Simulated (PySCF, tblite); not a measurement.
**C₄H₉FGeSi: geometry, infrared bands and NMR shifts**

What infrared bands and NMR shifts should C₄H₉FGeSi (`CC1=C[CH2][Ge@H]([F])[SiH2]1`) show?

The runs use tblite 0.8.0 and PySCF 2.14.0, with density-fitted response routines of our own; the level of theory stands in each step. All values are computed, except where a source is named. Atoms count from 0, in the outputs and in this text.

### Step 1. Starting geometry

16 atoms, charge 0, multiplicity 1; geometry from: force field or distance geometry start.

Bonds of the start (Å): C0–C1 1.54, C1–C2 1.27, C2–C3 1.48, C3–Ge4 1.95, Ge4–F5 1.73, Ge4–Si6 2.36, Si6–C1 1.84, C0–H7 1.11, C0–H8 1.11, C0–H9 1.08, C2–H10 1.14, C3–H11 1.12, C3–H12 1.13, Ge4–H13 1.51, Si6–H14 1.46, Si6–H15 1.43.

### Step 2. Relaxing the molecule with GFN2-xTB

The job: settings as JSON, then the geometry in Å.

```
{"job": {"kind": "relax", "xc": "GFN2-xTB", "basis": "xTB"}, "charge": 0, "multiplicity": 1}
C      2.212300    -0.687100     0.455100
C      0.783500    -0.279200     0.032100
C     -0.127200    -1.137400    -0.191400
C     -1.495900    -0.769200    -0.602600
Ge    -1.906900     0.939000     0.240600
F     -2.974700     1.921700    -0.706700
Si     0.361300     1.506800    -0.107200
H      2.299100    -0.612800     1.554300
H      2.855900     0.075800    -0.025100
H      2.470000    -1.679600     0.118300
H      0.094500    -2.255900    -0.093400
H     -1.559200    -0.650400    -1.710100
H     -2.245900    -1.531500    -0.245900
H     -2.232000     0.818400     1.710400
H      0.862900     2.337100     0.985400
H      0.594700     2.013300    -1.425200
```

Command:

```
OMP_NUM_THREADS=1 python probes_run.py task.json out
```

The driver reads the jobs from task.json and runs them one after another.

The program printed:

```text
step      E/eV     max force
  0    -585.90425    4.744
  1    -586.17470    3.443
  2    -586.33608    0.900
  3    -586.38694    0.615
  4    -586.42892    0.859
  5    -586.48987    0.724
  6    -586.51833    0.603
  7    -586.54075    0.321
  8    -586.55844    0.375
  9    -586.57744    0.441
 10    -586.59543    0.399
 11    -586.61092    0.290
 12    -586.62175    0.255
 13    -586.62807    0.208
 14    -586.63174    0.192
 15    -586.63402    0.108
 16    -586.63568    0.111
 17    -586.63722    0.100
 18    -586.63874    0.118
 19    -586.64032    0.103
 20    -586.64195    0.137
 21    -586.64370    0.128
 22    -586.64560    0.130
 23    -586.64768    0.144
 24    -586.64996    0.132
 25    -586.65230    0.152
 26    -586.65423    0.127
 27    -586.65557    0.079
 28    -586.65661    0.075
 29    -586.65768    0.089
 30    -586.65909    0.138
 31    -586.66095    0.142
 32    -586.66295    0.124
 33    -586.66478    0.104
 34    -586.66642    0.100
 35    -586.66789    0.103
 36    -586.66933    0.097
 37    -586.67095    0.125
 38    -586.67288    0.156
 39    -586.67514    0.155
 40    -586.67773    0.117
 41    -586.68031    0.146
 42    -586.68261    0.135
 43    -586.68469    0.093
 44    -586.68641    0.101
 45    -586.68775    0.091
 46    -586.68919    0.090
 47    -586.69115    0.134
 48    -586.69343    0.149
 49    -586.69462    0.181
 50    -586.69675    0.123
 51    -586.69800    0.102
 52    -586.70071    0.083
 53    -586.70220    0.097
 54    -586.70393    0.098
 55    -586.70523    0.091
 56    -586.70659    0.103
 57    -586.70800    0.101
 58    -586.70922    0.091
 59    -586.71001    0.084
 60    -586.71083    0.083
 61    -586.71198    0.090
 62    -586.71361    0.121
 63    -586.71480    0.116
 64    -586.71615    0.086
 65    -586.71708    0.069
 66    -586.71782    0.060
 67    -586.71832    0.052
 68    -586.71887    0.057
 69    -586.71961    0.073
 70    -586.72048    0.083
 71    -586.72125    0.070
 72    -586.72184    0.057
 73    -586.72231    0.045
 74    -586.72273    0.038
 75    -586.72297    0.041
 76    -586.72315    0.033
 77    -586.72325    0.022
 78    -586.72334    0.023
 79    -586.72344    0.018
 80    -586.72354    0.021
 81    -586.72363    0.023
 82    -586.72372    0.024
 83    -586.72381    0.023
 84    -586.72388    0.020
 85    -586.72395    0.016
 86    -586.72401    0.019
 87    -586.72408    0.020
 88    -586.72416    0.023
 89    -586.72425    0.029
 90    -586.72434    0.025
 91    -586.72443    0.027
 92    -586.72452    0.021
 93    -586.72460    0.019
 94    -586.72468    0.025
 95    -586.72479    0.028
 96    -586.72496    0.039
 97    -586.72519    0.042
 98    -586.72543    0.047
 99    -586.72565    0.037
100    -586.72585    0.033
101    -586.72602    0.040
102    -586.72615    0.034
103    -586.72625    0.026
104    -586.72636    0.027
105    -586.72647    0.027
106    -586.72663    0.028
107    -586.72679    0.032
108    -586.72693    0.030
109    -586.72705    0.028
110    -586.72721    0.039
111    -586.72740    0.037
112    -586.72762    0.049
113    -586.72774    0.031
114    -586.72790    0.030
115    -586.72802    0.030
116    -586.72812    0.023
117    -586.72820    0.022
118    -586.72827    0.019
119    -586.72831    0.017
120    -586.72835    0.015
121    -586.72837    0.010
```

The steps of the relaxation: (not every step is listed)

```
step  energy from step 0 (eV)  largest force (eV/Å)
   0                   0.0000                4.7443
   1                  -0.2704                3.4434
   2                  -0.4318                0.9001
   3                  -0.4827                0.6147
   4                  -0.5247                0.8592
   5                  -0.5856                0.7235
   6                  -0.6141                0.6033
   7                  -0.6365                0.3208
   8                  -0.6542                0.3754
  18                  -0.7345                0.1179
  28                  -0.7524                0.0752
  38                  -0.7686                0.1560
  48                  -0.7892                0.1493
  58                  -0.8050                0.0910
  68                  -0.8146                0.0572
  78                  -0.8191                0.0228
  88                  -0.8199                0.0228
  98                  -0.8212                0.0467
 108                  -0.8227                0.0296
 116                  -0.8239                0.0233
 117                  -0.8239                0.0220
 118                  -0.8240                0.0188
 119                  -0.8241                0.0168
 120                  -0.8241                0.0146
 121                  -0.8241                0.0097
```

Close pairs (by a distance rule), those that changed most:

```
   bond  before (Å)  after (Å)  change (Å)
  C1–C2       1.271      1.335      +0.064
 Ge4–F5       1.733      1.792      +0.059
 C3–Ge4       1.949      2.006      +0.058
 C2–H10       1.144      1.088      -0.057
 C1–Si6       1.841      1.888      +0.047
  C0–C1       1.545      1.500      -0.045
 C3–H12       1.127      1.093      -0.034
Si6–H15       1.431      1.464      +0.032
```

The next job starts from the end point, and lists it.

### Step 3. Vibrational analysis with GFN2-xTB

The job: settings as JSON, then the geometry in Å.

```
{"job": {"kind": "ir", "xc": "GFN2-xTB", "basis": "xTB"}, "charge": 0, "multiplicity": 1}
C      2.294909    -0.654520     0.144947
C      0.850996    -0.256529     0.064813
C     -0.110541    -1.153524    -0.167215
C     -1.574731    -0.870654    -0.276652
Ge    -1.905999     1.066950     0.125288
F     -2.645595     1.690889    -1.382478
Si     0.389556     1.558660     0.301443
H      2.716145    -0.351575     1.102660
H      2.867799    -0.154897    -0.635300
H      2.418020    -1.730590     0.033465
H      0.163137    -2.198192    -0.297271
H     -1.911225    -1.110680    -1.289412
H     -2.120597    -1.547515     0.385782
H     -3.139835     1.242605     1.016487
H      0.795243     2.051785     1.620236
H      0.905121     2.426730    -0.758203
```

The program printed:

```text
mode    cm-1     km/mol
  1      38.8      3.01
  2     102.3      4.98
  3     127.3      1.32
  4     154.3     10.28
  5     223.1      0.47
  6     239.6      2.34
  7     275.7      0.46
  8     309.8      0.04
  9     367.0     25.23
 10     439.5     92.34
 11     444.2     81.75
 12     491.8    130.33
 13     505.3    110.31
 14     534.7     46.64
 15     586.9    164.86
 16     625.9     52.06
 17     630.9      2.92
 18     667.2     67.48
 19     701.7    108.73
 20     760.8    209.79
 21     832.2      4.24
 22     972.5      9.42
 23    1027.0      2.74
 24    1069.3      9.81
 25    1087.3      3.34
 26    1143.5     37.84
 27    1208.5      5.41
 28    1304.6      2.11
 29    1406.2      1.86
 30    1435.1     11.19
 31    1480.9      8.02
 32    1490.0      1.52
 33    1657.1     22.50
 34    1749.7    702.63
 35    2230.2    297.72
 36    2245.3    280.82
 37    2920.8     26.22
 38    2949.1     24.35
 39    2981.3     78.48
 40    3000.1     28.25
 41    3014.2     35.76
 42    3018.8     33.67
```

The strongest bands and the atoms that carry them (share of the mass-weighted mode):

```
cm⁻¹  km/mol                                  atoms
 492   130.3             H13 34 %, C2 15 %, C3 14 %
 505   110.3             H13 33 %, C3 25 %, C2 11 %
 587   164.9            C3 25 %, H14 25 %, H15 19 %
 702   108.7  C3 23 %, H13 18 %, H12 15 %, H14 12 %
 761   209.8                     H14 46 %, H15 46 %
1750   702.6                               H13 98 %
2230   297.7                               H14 97 %
2245   280.8                               H15 97 %
```

### Step 4. Nuclear shieldings: PBE0/pcSseg-1

Settings changed since step 3:

```diff
@@ -1,2 +1,2 @@
-{"job": {"kind": "ir", "xc": "GFN2-xTB", "basis": "xTB"}, "charge": 0, "multiplicity": 1}
+{"job": {"kind": "nmr", "xc": "PBE0", "basis": "pcSseg-1"}, "charge": 0, "multiplicity": 1}
 C      2.294909    -0.654520     0.144947
```

Level: GIAO PBE0/pcSseg-1 NMR shielding, non-relativistic, gas phase.

The program printed:

```text
coarse grid: 62096 points
cycle   1  E = -2623.1360567639  dE = -4.714e-02  |g| = 1.099e+00  |ddm| = 3.773e+00
cycle   2  E = -2622.9254309516  dE =  2.106e-01  |g| = 1.564e+00  |ddm| = 1.719e+00
cycle   3  E = -2623.2652535391  dE = -3.398e-01  |g| = 2.501e-01  |ddm| = 1.227e+00
cycle   4  E = -2623.2740259557  dE = -8.772e-03  |g| = 7.210e-02  |ddm| = 1.983e-01
cycle   5  E = -2623.2747851268  dE = -7.592e-04  |g| = 1.239e-02  |ddm| = 6.844e-02
cycle   6  E = -2623.2748279109  dE = -4.278e-05  |g| = 4.118e-03  |ddm| = 1.890e-02
cycle   7  E = -2623.2748315698  dE = -3.659e-06  |g| = 1.028e-03  |ddm| = 4.630e-03
final grid: 129752 points
cycle   8  E = -2623.2747493031  dE =  2.627e-07  |g| = 1.599e-03  |ddm| = 3.685e-03
cycle   9  E = -2623.2747479778  dE =  1.325e-06  |g| = 2.792e-03  |ddm| = 4.275e-03
cycle  10  E = -2623.2747499190  dE = -1.941e-06  |g| = 2.430e-04  |ddm| = 2.654e-03
cycle  11  E = -2623.2747499319  dE = -1.293e-08  |g| = 2.877e-05  |ddm| = 2.526e-04
cycle  12  E = -2623.2747499321  dE = -1.328e-10  |g| = 7.170e-06  |ddm| = 3.567e-05
converged SCF energy = -2623.2747499321

GIAO shielding tensors (ppm)
atom      isotropic    diamagn.    paramagn.     s11        s22        s33       span
  0 C      160.352     244.802     -84.450    146.652    147.256    187.148     40.496
  1 C       46.775     263.625    -216.850    -53.811     42.089    152.046    205.857
  2 C       30.976     255.402    -224.426    -77.006     41.724    128.209    205.215
  3 C      151.278     254.594    -103.316    130.501    148.116    175.218     44.717
  4 Ge    1219.462    2756.776   -1537.314   1009.867   1227.667   1420.852    410.985
  5 F      419.173     475.743     -56.570    374.616    408.025    474.877    100.261
  6 Si     427.010     881.571    -454.561    403.024    413.602    464.405     61.381
  7 H       29.596      28.379       1.216     25.269     28.216     35.302     10.034
  8 H       29.529      28.325       1.204     25.367     27.828     35.392     10.025
  9 H       29.474      29.302       0.172     25.279     28.264     34.881      9.602
 10 H       24.739      33.206      -8.467     22.473     24.135     27.608      5.135
 11 H       29.324      30.733      -1.409     24.883     27.567     35.524     10.641
 12 H       29.277      30.699      -1.422     24.308     27.918     35.606     11.298
 13 H       25.045      27.766      -2.721     18.504     20.966     35.667     17.163
 14 H       27.647      28.559      -0.912     23.869     25.362     33.710      9.841
 15 H       27.294      28.530      -1.236     23.821     24.916     33.146      9.325
```

It took 38 s on 1 thread of Arm Neoverse V1, shared host; peak memory 1 GiB.

The references, computed at this level on geometries of the same kind, shield at (ppm): ¹H TMS 31.72, ¹³C TMS 186.9, ²⁹Si TMS 349.2, ¹⁹F CFCl3 170.9, ⁷³Ge GeMe4 1331. Their shielding less the atom's gives the shift. The references are single molecules in the gas phase, so shifts against H2O, NH3, PH3, H3PO4 or CFCl3 are not on the usual liquid scales and can be off by tens of ppm. Atoms listed in one row are averaged.

```
     atoms                                                       environment  σ (ppm)  δ (ppm)
        C2                                                         alkene CH     31.0    155.9
        C1                                   fully substituted alkene carbon     46.8    140.2
        C3                                      allylic sp3 CH2 bonded to Ge    151.3     35.6
        C0                                             allylic methyl carbon    160.4     26.6
       H10                                          hydrogen on an alkene CH    24.74     6.98
       H13  hydrogen on a germanium bonded to C, F, Si, in a 5-membered ring    25.05     6.67
       H15       hydrogen on a silicon bonded to C, Ge, in a 5-membered ring    27.29     4.42
       H14       hydrogen on a silicon bonded to C, Ge, in a 5-membered ring    27.65     4.07
       H12                       hydrogen on an allylic sp3 CH2 bonded to Ge    29.28     2.44
       H11                       hydrogen on an allylic sp3 CH2 bonded to Ge    29.32     2.39
H7, H8, H9                              hydrogen on an allylic methyl carbon    29.53     2.18
       Ge4             germanium bonded to C, F, Si, H, in a 5-membered ring     1219      111
        F5                                             fluorine bonded to Ge    419.2   -248.2
       Si6                silicon bonded to C, Ge, 2 H, in a 5-membered ring    427.0    -77.9
```

The run also stored atomic charges by several schemes (e):

```
atoms  Mulliken    IAO  Hirshfeld  ESP fit
   C0     -0.16  -0.42      -0.12    -0.59
   C1     -0.56  -0.26      -0.09     0.06
   C2     -0.07  -0.12      -0.04    -0.20
   C3     -0.45  -0.52      -0.16    -0.23
  Ge4      0.50   0.78       0.37     0.32
   F5     -0.52  -0.55      -0.28    -0.34
  Si6      0.60   0.45       0.25     0.26
```

Mayer bond orders: C0–C1 1.05, C1–C2 1.86, C2–C3 1.03, C3–Ge4 0.89, Ge4–F5 0.77, Ge4–Si6 0.87, Si6–C1 0.86.

Ring of atoms C1, C2, C3, Ge4, Si6: NICS(0) -1.6, NICS(1) -2.9, NICS(1)zz -0.1 ppm (means of both faces).

### Step 5. Summary of results

| quantity | value |
| --- | --- |
| strongest single infrared mode (GFN2-xTB) | 1750 cm⁻¹, 703 km/mol |
| zero-point energy (GFN2-xTB) | 69.3 kcal/mol |
| ¹³C shifts against TMS (PBE0/pcSseg-1) | 155.9, 140.2, 35.6, 26.6 ppm |
| ¹H shifts against TMS (PBE0/pcSseg-1, means over atoms taken as alike) | 6.98, 6.67, 4.42, 4.07, 2.44, 2.39, 2.18 ppm |
| ⁷³Ge shifts against GeMe4 (PBE0/pcSseg-1) | 111 ppm |
| ¹⁹F shifts against CFCl3 (PBE0/pcSseg-1) | -248.2 ppm |
| ²⁹Si shifts against TMS (PBE0/pcSseg-1) | -77.9 ppm |

What this shows: Over 121 steps the energy fell by 0.824 eV; of the close pairs, C1–C2 changed most, 1.271 to 1.335 Å. No mode is imaginary among the 42: a minimum at this level. The strongest single mode, at 1750 cm⁻¹, moves mainly H13. GFN2-xTB is a fitted tight-binding method: band positions and strengths are rough. Its intensities can rank the bands wrongly. The most deshielded hydrogen is H10 (hydrogen on an alkene CH), at 6.98 ppm: attached to an sp2 carbon and in the plane of the double bond. At PBE0/pcSseg-1: The widest tensor belongs to Ge4: span 411 ppm, with a paramagnetic part of -1537 ppm. Spin-orbit coupling is left out, which matters for shieldings and couplings at and beside the heavy atoms.
